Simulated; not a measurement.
# Rb3ClO: a trigonal deformation path

Method: DFT LDA, scalar-relativistic, plane waves, PAW.

## Step 1: The structure to begin with

Symmetry: Pm-3m, No. 221, cubic system. The conventional cell has a = 5.534 Å, b = 5.534 Å, c = 5.534 Å, α = 90.00°, β = 90.00°, γ = 90.00°. Rb (site symmetry 4/mmm) is surrounded by 2 O at 2.77 Å and 4 Cl at 3.91 Å. Cl (site symmetry m-3m) is surrounded by 12 Rb at 3.91 Å. O (site symmetry m-3m) has 6 Rb at 2.77 Å as nearest neighbours.

As a file:

```cif
data_structure
_symmetry_space_group_name_H-M 'Pm-3m'
_symmetry_Int_Tables_number 221
_cell_length_a 5.5337
_cell_length_b 5.5337
_cell_length_c 5.5337
_cell_angle_alpha 90.000
_cell_angle_beta 90.000
_cell_angle_gamma 90.000
_cell_volume 169.45
loop_
_atom_site_label
_atom_site_type_symbol
_atom_site_symmetry_multiplicity
_atom_site_Wyckoff_symbol
_atom_site_fract_x
_atom_site_fract_y
_atom_site_fract_z
_atom_site_occupancy
Rb1 Rb 3 d 0.00000 0.00000 0.50000 1
Cl1 Cl 1 b 0.50000 0.50000 0.50000 1
O1 O 1 a 0.00000 0.00000 0.00000 1
```

The structure comes from the Materials Project (structure only). Such an entry need not be the stable form.

## Step 2: Probe: one point on a coarse mesh

input.yaml

```yaml
crystal:
  lattice:
    - [5.533679, 0.0, 0.0]
    - [0.0, 5.533679, 0.0]
    - [0.0, 0.0, 5.533679]
  atoms:
    - { symbol: Rb, position: [0.0, 0.0, 0.5] }
    - { symbol: Rb, position: [0.0, 0.5, 0.0] }
    - { symbol: Rb, position: [0.5, 0.0, 0.0] }
    - { symbol: Cl, position: [0.5, 0.5, 0.5] }
    - { symbol: O, position: [0.0, 0.0, 0.0] }
basis:
  ecutwfc: 420
kpoints:
  mp_grid: { grid: [4, 4, 4] }
hamiltonian:
  xc: lda
scf:
  occupations: { method: gaussian, width: 0.1 }
output:
  forces: true
  stress: true
  eigenvalues: true
```

The run is started by

```
$ dft run input.yaml --threads 1 --pin off --max-ram 1228MiB --backend cpu --events-out ev --progress --plain --runs-dir out
```

Q: Estimate wall time and peak memory on 1 thread of an Arm CPU, shared host.

About 3.4 s, with a peak of 0.34 GiB.
